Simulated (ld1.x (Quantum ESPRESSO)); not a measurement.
**La: generating and testing an ultrasoft potential**

Do these settings give a usable potential? It is generated, then checked for transferability, scattering, ghosts and hardness.

The numbers are computed with ld1.x (Quantum ESPRESSO) 7.5 (PBE, scalar-relativistic, spin-unpolarised reference atom).

**1. Settings**

Typed settings, in words:

```
element                 : lanthanum (La, Z = 57)
type                    : ultrasoft
frozen core             : [Kr] 4d10
valence charge          : 11
reference configuration : 4f0 5s2 5p6 5d1.5 6s1.5 6p0
partial waves           : 5s (bound): rcut 2.05, rcutus 2.20 bohr; 6s (bound): rcut 2.05, rcutus 2.20 bohr; 5p (bound): rcut 3.30, rcutus 3.75 bohr; 6p (bound, empty): rcut 3.30, rcutus 3.75 bohr; 5d (bound): rcut 2.20, rcutus 2.95 bohr; 5d channel at 0.8 Ry: rcut 2.20, rcutus 2.95 bohr; 4f (bound, empty): rcut 1.05, rcutus 1.30 bohr; 4f channel at 0.25 Ry: rcut 1.05, rcutus 1.30 bohr
local potential         : all-electron potential smoothed inside 1.75 bohr (lloc = -1)
core correction         : not asked for
augmentation charge     : PSQ, inside the norm-conserving radii
```

An earlier all-electron run gives the scale for the radii.

All-electron outer shells of the reference configuration (PBE, scalar-relativistic, ld1.x):

```json
{"shell": "4p", "level (eV)": "-199.12", "outermost node (bohr)": "0.34", "outermost maximum (bohr)": "0.63"}
{"shell": "4d", "level (eV)": "-102.97", "outermost node (bohr)": "0.32", "outermost maximum (bohr)": "0.68"}
{"shell": "5s", "level (eV)": "-38.09", "outermost node (bohr)": "0.77", "outermost maximum (bohr)": "1.41"}
{"shell": "5p", "level (eV)": "-21.63", "outermost node (bohr)": "0.83", "outermost maximum (bohr)": "1.58"}
{"shell": "4f", "level (eV)": "-3.50", "outermost node (bohr)": "–", "outermost maximum (bohr)": "0.75"}
{"shell": "6s", "level (eV)": "-3.39", "outermost node (bohr)": "1.87", "outermost maximum (bohr)": "3.88"}
{"shell": "5d", "level (eV)": "-2.59", "outermost node (bohr)": "0.95", "outermost maximum (bohr)": "2.24"}
{"shell": "6p", "level (eV)": "-1.19", "outermost node (bohr)": "2.22", "outermost maximum (bohr)": "5.11"}
```

**2. Generating the potential**

The input, La.in:

```
 &input
   title='La', zed=57., rel=1, dft='PBE', iswitch=3,
   config='[Xe] 4f0 5d1.5 6s1.5 6p0',
   nld=4, rlderiv=4.05, eminld=-5.0, emaxld=5.0, deld=0.02
 /
 &inputp
   pseudotype=3, tm=.true., lloc=-1, rcloc=1.75,
   nlcc=.false.,
   which_augfun='PSQ', rmatch_augfun_nc=.true.,
   file_pseudopw='La.UPF', file_wfcaegen='ae.wfc', file_wfcncgen='nc.wfc', file_beta='beta', file_chi='chi', file_wfcusgen='us.wfc'
 /
8
5S  1  0   2.00   0.00  2.05  2.20  0.0
6S  2  0   1.50   0.00  2.05  2.20  0.0
5P  2  1   6.00   0.00  3.30  3.75  0.0
6P  3  1   0.00   0.00  3.30  3.75  0.0
5D  3  2   1.50   0.00  2.20  2.95  0.0
5D  3  2   0.00   0.80  2.20  2.95  0.0
4F  4  3   0.00   0.00  1.05  1.30  0.0
4F  4  3   0.00   0.25  1.05  1.30  0.0
 &test
   configts(1)='4f0 5s2 5p6 5d1.5 6s1.5 6p0'
 /
```

Launch:

```
$ ld1.x < La.in > La.out
```

What the program wrote to La.out (without the banner and most projector matrices):

```text
     Program LD1 v.7.5
     --------------------------- All-electron run ----------------------------

     La
     scalar relativistic calculation

     atomic number is 57.00
     dft =PBE   lsd =0 sic =0 latt =0  beta=0.20 tr2=1.0E-14
     Exchange-correlation= PBE
                           (   1   4   3   4   0   0   0)
     mesh =1253 r(mesh) = 100.17801 a.u. xmin = -7.00 dx = 0.01250
     1 Ry =  13.60569312 eV, c = 137.03599908

     n l     nl                  e(Ry)          e(Ha)          e(eV)
     1 0     1S 1( 2.00)     -2848.1995     -1424.0998    -38751.7287
     2 0     2S 1( 2.00)      -453.3474      -226.6737     -6168.1055
     2 1     2P 1( 6.00)      -406.2941      -203.1470     -5527.9124
     3 0     3S 1( 2.00)       -96.9145       -48.4572     -1318.5887
     3 1     3P 1( 6.00)       -81.8913       -40.9457     -1114.1885
     4 0     4S 1( 2.00)       -19.5196        -9.7598      -265.5775
     4 1     4P 1( 6.00)       -14.6348        -7.3174      -199.1171
     3 2     3D 1(10.00)       -60.3140       -30.1570      -820.6134
     5 0     5S 1( 2.00)        -2.7993        -1.3996       -38.0860
     5 1     5P 1( 6.00)        -1.5897        -0.7949       -21.6296
     4 2     4D 1(10.00)        -7.5678        -3.7839      -102.9652
     4 3     4F 1( 0.00)        -0.2571        -0.1286        -3.4984
     5 2     5D 1( 1.50)        -0.1905        -0.0952        -2.5913
     6 0     6S 1( 1.50)        -0.2493        -0.1246        -3.3918
     6 1     6P 1( 0.00)        -0.0877        -0.0438        -1.1929

     final scf error:  6.1E-15 reached in  26 iterations

     Etot =  -16986.552270 Ry,   -8493.276135 Ha, -231113.817399 eV

     Ekin =   17968.582523 Ry,    8984.291262 Ha,  244475.019664 eV
     Encl =  -41112.213837 Ry,  -20556.106919 Ha, -559360.165077 eV
     Eh   =    6563.342078 Ry,    3281.671039 Ha,   89298.818178 eV
     Exc  =    -406.263034 Ry,    -203.131517 Ha,   -5527.490165 eV

     normalization and overlap integrals

     s(1S/1S) =  1.000000  <r> =   0.0251  <r2> =    0.0009  r(max) =   0.0161
     s(2S/2S) =  1.000000  <r> =   0.1074  <r2> =    0.0136  r(max) =   0.0914
     s(2P/2P) =  1.000000  <r> =   0.0942  <r2> =    0.0108  r(max) =   0.0729
     s(3S/3S) =  1.000000  <r> =   0.2852  <r2> =    0.0929  r(max) =   0.2610
     s(3P/3P) =  1.000000  <r> =   0.2832  <r2> =    0.0930  r(max) =   0.2546
     s(4S/4S) =  1.000000  <r> =   0.6542  <r2> =    0.4827  r(max) =   0.6108
     s(4P/4P) =  1.000000  <r> =   0.6931  <r2> =    0.5459  r(max) =   0.6341
     s(3D/3D) =  1.000000  <r> =   0.2600  <r2> =    0.0797  r(max) =   0.2111
     s(5S/5S) =  1.000000  <r> =   1.5599  <r2> =    2.7333  r(max) =   1.4112
     s(5P/5P) =  1.000000  <r> =   1.8111  <r2> =    3.7190  r(max) =   1.5792
     s(4D/4D) =  1.000000  <r> =   0.7675  <r2> =    0.6831  r(max) =   0.6750
     s(4F/4F) =  1.000000  <r> =   1.1931  <r2> =    1.9348  r(max) =   0.7460
     s(5D/5D) =  1.000000  <r> =   3.1067  <r2> =   11.7583  r(max) =   2.2411
     s(6S/6S) =  1.000000  <r> =   4.5228  <r2> =   23.2036  r(max) =   3.8843
     s(6P/6P) =  1.000000  <r> =   6.2350  <r2> =   44.6618  r(max) =   5.1138

     ------------------------ End of All-electron run ------------------------

     --------------------- Generating US pseudopotential ---------------------

      Generating local potential from pseudized AE potential:
      Matching radius rcloc =   1.7500

      Local pseudo, rcloc= 1.745 Estimated cut-off energy=     8.15 Ry
      Wfc-us  5S rcutus= 2.186  Estimated cut-off energy=    11.16 Ry
      Wfc-us  6S rcutus= 2.186  Estimated cut-off energy=    21.23 Ry
      Wfc-us  5P rcutus= 3.788  Estimated cut-off energy=     6.26 Ry
      Wfc-us  6P rcutus= 3.788  Estimated cut-off energy=    11.71 Ry
      Wfc-us  5D rcutus= 2.950  Estimated cut-off energy=    13.08 Ry
      Wfc-us  5D rcutus= 2.950  Estimated cut-off energy=    19.36 Ry
      Wfc-us  4F rcutus= 1.293  Estimated cut-off energy=    93.48 Ry
      Wfc-us  4F rcutus= 1.293  Estimated cut-off energy=    96.32 Ry

     Q pseudized with Bessel functions
     Expected ecutrho=     520.8326 due to l1=  3   l2=  3

     ------------------- End of pseudopotential generation -------------------

     [... the all-electron block is printed once more ...]


     Computing logarithmic derivative in   4.05811
     Computing logarithmic derivative in   4.05811
     Computing the partial wave expansion
     R is outside the sphere for l=    0 j= 0.00
     R is outside the sphere for l=    0 j= 0.00
     R is outside the sphere for l=    1 j= 0.00
     R is outside the sphere for l=    1 j= 0.00
     R is outside the sphere for l=    2 j= 0.00
     R is outside the sphere for l=    2 j= 0.00
     R is outside the sphere for l=    3 j= 0.00
     R is outside the sphere for l=    3 j= 0.00

     ---------------------- Testing the pseudopotential ----------------------

     La
     scalar relativistic calculation

     atomic number is 57.00   valence charge is 11.00
     dft =PBE   lsd =0 sic =0 latt =0  beta=0.20 tr2=1.0E-14
     mesh =1253 r(mesh) = 100.17801 xmin = -7.00 dx = 0.01250

     n l     nl             e AE (Ry)        e PS (Ry)    De AE-PS (Ry)
     4 3     4F   1( 0.00)       -0.25713       -0.25704       -0.00008
     1 0     5S   1( 2.00)       -2.79927       -2.79922       -0.00004
     2 1     5P   1( 6.00)       -1.58975       -1.58970       -0.00004
     3 2     5D   1( 1.50)       -0.19045       -0.19044       -0.00001
     2 0     6S   1( 1.50)       -0.24929       -0.24929       -0.00001
     3 1     6P   1( 0.00)       -0.08767       -0.08769        0.00002

     eps = 3.7E-16  iter =  6

     Etot =  -16986.552270 Ry,   -8493.276135 Ha, -231113.817399 eV
     Etotps =   -64.786770 Ry,     -32.393385 Ha,    -881.468911 eV

     Ekin =      10.116411 Ry,       5.058206 Ha,     137.640784 eV
     Encl =    -142.465191 Ry,     -71.232595 Ha,   -1938.337668 eV
     Ehrt =      51.480283 Ry,      25.740142 Ha,     700.424938 eV
     Ecxc =      -8.323603 Ry,      -4.161802 Ha,    -113.248392 eV
     Epseu=      24.405330 Ry,      12.202665 Ha,     332.051426 eV

     ---------------------- End of pseudopotential test ----------------------
```

It took 1.6 s on 1 thread of Neoverse-V2, shared host. (Generation and the later configuration tests together.)

Partial waves on a coarse radial grid (AE all-electron, PS pseudo):

```tsv
r (bohr)	5d AE	5d PS	6p AE	6p PS
0.188	0.1628	0.0018	0.0711	0.0303
0.375	-0.1156	0.0135	-0.0441	0.1155
0.562	-0.2665	0.0428	-0.1082	0.2417
0.750	-0.1890	0.0938	-0.0348	0.3888
0.938	-0.0128	0.1654	0.0704	0.5322
1.125	0.1707	0.2515	0.1474	0.6484
1.312	0.3260	0.3437	0.1828	0.7199
1.500	0.4437	0.4322	0.1812	0.7362
1.688	0.5242	0.5074	0.1521	0.6946
1.875	0.5730	0.5623	0.1058	0.6026
2.062	0.5976	0.5948	0.0504	0.4733
2.250	0.6043	0.6062	-0.0089	0.3227
2.438	0.5983	0.6010	-0.0679	0.1692
2.625	0.5838	0.5851	-0.1238	0.0285
2.812	0.5638	0.5640	-0.1757	-0.0903
3.000	0.5404	0.5404	-0.2231	-0.1834
3.188	0.5151	0.5151	-0.2654	-0.2515
3.375	0.4893	0.4893	-0.3026	-0.2995
3.562	0.4633	0.4633	-0.3349	-0.3347
3.750	0.4375	0.4375	-0.3627	-0.3627
3.938	0.4123	0.4123	-0.3859	-0.3859
4.125	0.3878	0.3878	-0.4048	-0.4048
4.312	0.3641	0.3641	-0.4198	-0.4198
4.500	0.3412	0.3412	-0.4311	-0.4311
4.688	0.3191	0.3191	-0.4389	-0.4389
4.875	0.2981	0.2981	-0.4436	-0.4436
```

**3. Configuration tests**

The input, La.test.in:

```
 &input
   title='La', zed=57., rel=1, dft='PBE', iswitch=2,
   config='[Xe] 4f0 5d1.5 6s1.5 6p0'
 /
 &test
   file_pseudo='La.UPF', nconf=8,
   configts(1)='4f0 5s2 5p6 5d1.5 6s1.5 6p0',
   configts(2)='4f0 5s2 5p6 5d1 6s2 6p0',
   configts(3)='4f0 5s2 5p6 5d1 6s1 6p0',
   configts(4)='4f0 5s2 5p6 5d1 6s0 6p0',
   configts(5)='4f0 5s2 5p6 5d0 6s0 6p0',
   configts(6)='4f0 5s2 5p6 5d0 6s2 6p0',
   configts(7)='4f0 5s1 5p6 5d1 6s2 6p0',
   configts(8)='4f1 5s2 5p6 5d1 6s0 6p0'
 /
```

Launch:

```
$ ld1.x < La.test.in > La.test.out
```

La.test.out, the pseudopotential blocks, each with the warnings that came before it:

```text
     ---------------------- Testing the pseudopotential ----------------------

     La
     scalar relativistic calculation

     atomic number is 57.00   valence charge is 11.00
     dft =PBE   lsd =0 sic =0 latt =0  beta=0.20 tr2=1.0E-14
     mesh =1253 r(mesh) = 100.17801 xmin = -7.00 dx = 0.01250

     n l     nl             e AE (Ry)        e PS (Ry)    De AE-PS (Ry)
     4 3     4F   1( 0.00)       -0.25713       -0.25704       -0.00008
     1 0     5S   1( 2.00)       -2.79927       -2.79922       -0.00004
     2 1     5P   1( 6.00)       -1.58975       -1.58970       -0.00004
     3 2     5D   1( 1.50)       -0.19045       -0.19044       -0.00001
     2 0     6S   1( 1.50)       -0.24929       -0.24929       -0.00001
     3 1     6P   1( 0.00)       -0.08767       -0.08769        0.00002

     eps = 3.7E-16  iter =  6

     Etot =  -16986.552270 Ry,   -8493.276135 Ha, -231113.817399 eV
     Etotps =   -64.786770 Ry,     -32.393385 Ha,    -881.468911 eV

     Ekin =      10.116411 Ry,       5.058206 Ha,     137.640784 eV
     Encl =    -142.465191 Ry,     -71.232595 Ha,   -1938.337668 eV
     Ehrt =      51.480283 Ry,      25.740142 Ha,     700.424939 eV
     Ecxc =      -8.323603 Ry,      -4.161802 Ha,    -113.248392 eV
     Epseu=      24.405330 Ry,      12.202665 Ha,     332.051426 eV

     ---------------------- End of pseudopotential test ----------------------

     Warning: n=2, l=1 expected 0 nodes, found 1
     ---------------------- Testing the pseudopotential ----------------------

     La
     scalar relativistic calculation

     atomic number is 57.00   valence charge is 11.00
     dft =PBE   lsd =0 sic =0 latt =0  beta=0.20 tr2=1.0E-14
     mesh =1253 r(mesh) = 100.17801 xmin = -7.00 dx = 0.01250

     n l     nl             e AE (Ry)        e PS (Ry)    De AE-PS (Ry)
     4 3     4F   1( 0.00)       -0.31936       -0.33970        0.02034  !
     1 0     5S   1( 2.00)       -2.86085       -2.87380        0.01296  !
     2 1     5P   1( 6.00)       -1.64638       -1.65887        0.01249  !
     3 2     5D   1( 1.00)       -0.22713       -0.23073        0.00360
     2 0     6S   1( 2.00)       -0.27043       -0.27051        0.00008
     3 1     6P   1( 0.00)       -0.09935       -0.09444       -0.00491

     eps = 3.5E-15  iter = 11

     Etot =  -16986.577802 Ry,   -8493.288901 Ha, -231114.164785 eV
     Etotps =   -64.811573 Ry,     -32.405787 Ha,    -881.806379 eV
     dEtot_ae =      -0.025532 Ry
     dEtot_ps =      -0.024803 Ry,   Delta E=      -0.000729 Ry

     Ekin =       9.917719 Ry,       4.958859 Ha,     134.937440 eV
     Encl =    -141.421932 Ry,     -70.710966 Ha,   -1924.143404 eV
     Ehrt =      50.799598 Ry,      25.399799 Ha,     691.163742 eV
     Ecxc =      -8.225697 Ry,      -4.112848 Ha,    -111.916306 eV
     Epseu=      24.118738 Ry,      12.059369 Ha,     328.152149 eV

     ---------------------- End of pseudopotential test ----------------------

     ---------------------- Testing the pseudopotential ----------------------

     La
     scalar relativistic calculation

     atomic number is 57.00   valence charge is 11.00
     dft =PBE   lsd =0 sic =0 latt =0  beta=0.20 tr2=1.0E-14
     mesh =1253 r(mesh) = 100.17801 xmin = -7.00 dx = 0.01250

     n l     nl             e AE (Ry)        e PS (Ry)    De AE-PS (Ry)
     4 3     4F   1( 0.00)       -0.74720       -0.77601        0.02882  !
     1 0     5S   1( 2.00)       -3.28849       -3.30739        0.01889  !
     2 1     5P   1( 6.00)       -2.07272       -2.09096        0.01824  !
     3 2     5D   1( 1.00)       -0.62537       -0.63234        0.00697  !
     2 0     6S   1( 1.00)       -0.61322       -0.61469        0.00147
     3 1     6P   1( 0.00)       -0.39689       -0.39435       -0.00254

     eps = 1.9E-15  iter = 20

     Etot =  -16986.139335 Ry,   -8493.069668 Ha, -231108.199143 eV
     Etotps =   -64.372413 Ry,     -32.186206 Ha,    -875.831294 eV
     dEtot_ae =       0.412934 Ry
     dEtot_ps =       0.414357 Ry,   Delta E=      -0.001423 Ry

     Ekin =       9.584152 Ry,       4.792076 Ha,     130.399027 eV
     Encl =    -136.549532 Ry,     -68.274766 Ha,   -1857.851029 eV
     Ehrt =      46.335307 Ry,      23.167653 Ha,     630.423961 eV
     Ecxc =      -7.940311 Ry,      -3.970155 Ha,    -108.033430 eV
     Epseu=      24.197972 Ry,      12.098986 Ha,     329.230176 eV

     ---------------------- End of pseudopotential test ----------------------

     ---------------------- Testing the pseudopotential ----------------------

     La
     scalar relativistic calculation

     atomic number is 57.00   valence charge is 11.00
     dft =PBE   lsd =0 sic =0 latt =0  beta=0.20 tr2=1.0E-14
     mesh =1253 r(mesh) = 100.17801 xmin = -7.00 dx = 0.01250

     n l     nl             e AE (Ry)        e PS (Ry)    De AE-PS (Ry)
     4 3     4F   1( 0.00)       -1.24715       -1.31274        0.06559  !
     1 0     5S   1( 2.00)       -3.78679       -3.82979        0.04301  !
     2 1     5P   1( 6.00)       -2.56638       -2.60750        0.04112  !
     3 2     5D   1( 1.00)       -1.08028       -1.09980        0.01952  !
     2 0     6S   1( 0.00)       -0.99383       -1.00170        0.00786  !
     3 1     6P   1( 0.00)       -0.73101       -0.74265        0.01163  !

     eps = 4.3E-15  iter = 15

     Etot =  -16985.339045 Ry,   -8492.669523 Ha, -231097.310637 eV
     Etotps =   -63.568035 Ry,     -31.784017 Ha,    -864.887176 eV
     dEtot_ae =       1.213225 Ry
     dEtot_ps =       1.218735 Ry,   Delta E=      -0.005510 Ry

     Ekin =       8.782055 Ry,       4.391027 Ha,     119.485944 eV
     Encl =    -130.390816 Ry,     -65.195408 Ha,   -1774.057427 eV
     Ehrt =      41.437617 Ry,      20.718808 Ha,     563.787495 eV
     Ecxc =      -7.611725 Ry,      -3.805863 Ha,    -103.562800 eV
     Epseu=      24.214835 Ry,      12.107417 Ha,     329.459611 eV

     ---------------------- End of pseudopotential test ----------------------
```

4 tests gave no usable energy difference (4f0 5s2 5p6 5d0 6s0 6p0; 4f0 5s2 5p6 5d0 6s2 6p0; 4f0 5s1 5p6 5d1 6s2 6p0; 4f1 5s2 5p6 5d1 6s0 6p0); the test run stopped with "negative rho".

Energies count from the reference configuration 4f0 5s2 5p6 5d1.5 6s1.5 6p0; the error is all-electron less pseudo. A star marks tests that logged a warning.

| valence configuration | charge | ΔE all-electron (eV) | error AE − PS (meV) |
| --- | --- | --- | --- |
| 4f0 5s2 5p6 5d1 6s2 6p0 * | 0 | -0.347 | -9.9 |
| 4f0 5s2 5p6 5d1 6s1 6p0 | +1 | 5.618 | -19 |
| 4f0 5s2 5p6 5d1 6s0 6p0 | +2 | 16.507 | -75 |

**4. Logarithmic derivatives**

Taken from the files of the generation run. The phase is arctan(r·u′/u) with u = r·R, unwrapped, with energies in Ry. A pole is an energy at which the radial function vanishes at the test radius. The pseudo phase is shifted by a multiple of π to meet the all-electron one at the reference energy. Levels narrower than the energy grid can be missing from the poles. Left out: p, where the overlap operator is not positive , so their phases aren't trusted. The last column is the largest difference on the grid between −1 and +1 Ry.

| channel | radius (bohr) | reference (Ry) | poles AE | poles PS | window around the reference with phases within 0.05 rad (Ry) | largest difference near zero (rad) |
| --- | --- | --- | --- | --- | --- | --- |
| s | 4.06 | -0.25 | -2.79, 0.73, 4.68 | -2.79, 0.72, 1.46, 4.80 | below 1.3 | 0.006 |
| d | 4.06 | -0.19 | 0.06, 2.77 | 0.06, 2.78 | below 4.4 | 0.000 |
| f | 4.06 | -0.26 | -0.24, 1.77, 4.79 | -0.24, 1.77, 4.79 | the whole range | 0.000 |

Phases (rad) along the scan:

```tsv
E (Ry)	s AE	s PS	f AE	f PS
-5.00	1.454	1.454	1.464	1.464
-4.48	1.446	1.446	1.458	1.458
-3.96	1.437	1.437	1.452	1.452
-3.44	1.425	1.425	1.444	1.444
-2.92	1.398	1.398	1.434	1.434
-2.40	-1.746	-1.746	1.421	1.421
-1.88	-1.780	-1.780	1.405	1.405
-1.36	-1.838	-1.838	1.381	1.381
-0.84	-1.982	-1.982	1.342	1.342
-0.32	-2.927	-2.927	1.176	1.176
0.20	-4.496	-4.497	-1.988	-1.988
0.72	-4.710	-4.713	-2.951	-2.951
1.24	-4.816	-4.842	-4.478	-4.478
1.76	-4.949	-8.041	-4.710	-4.710
2.28	-5.447	-8.397	-4.846	-4.846
2.80	-7.363	-10.339	-5.167	-5.167
3.32	-7.686	-10.798	-7.331	-7.330
3.84	-7.780	-10.908	-7.712	-7.712
4.36	-7.830	-10.963	-7.808	-7.807
4.88	-7.868	-11.001	-7.863	-7.862
```

**5. Plane-wave convergence, by spherical Bessel functions**

This step uses the generator's waves and projectors in a separate script. Basis: spherical Bessel functions vanishing at 20 bohr, q² up to the cutoff; potential fixed at the reference.

No cutoffs are read. The overlap operator is not positive in p (lowest eigenvalue -0.769), so the test is not defined there. The ghost test is not conclusive.

**6. What came out**

```
                                                quantity                                                    value
                                                 cutoffs                                           not determined
                                            bound ghosts                                           not determined
                            largest test error (AE − PS)  -75 meV, for 4f0 5s2 5p6 5d1 6s0 6p0 (4 tests unsolved)
largest phase difference near zero energy, channels read                                                0.006 rad
         lowest eigenvalue of the overlap (Bessel basis)                                               -0.769 (p)
               density cutoff estimated by the generator                                                   521 Ry
```

In words: The overlap operator is not positive definite in p, so a plane-wave run would break down once the basis is large enough. By total energies transferability is fair where solved: the largest error is 75 meV on 16.5 eV, for 4f0 5s2 5p6 5d1 6s0 6p0. The test run broke off, so later configurations gave nothing; the verdict rests on few tests. No cutoffs are read. Ghosts could not be judged. Near zero energy the phases of the channels with partial waves that could be evaluated agree within 0.006 rad. The pseudo curves have a pole with no partner nearby in the atom's: s at 1.46 Ry. At positive energy that is a spurious or a displaced resonance. These are tests on the free atom; a crystal test is still owed.
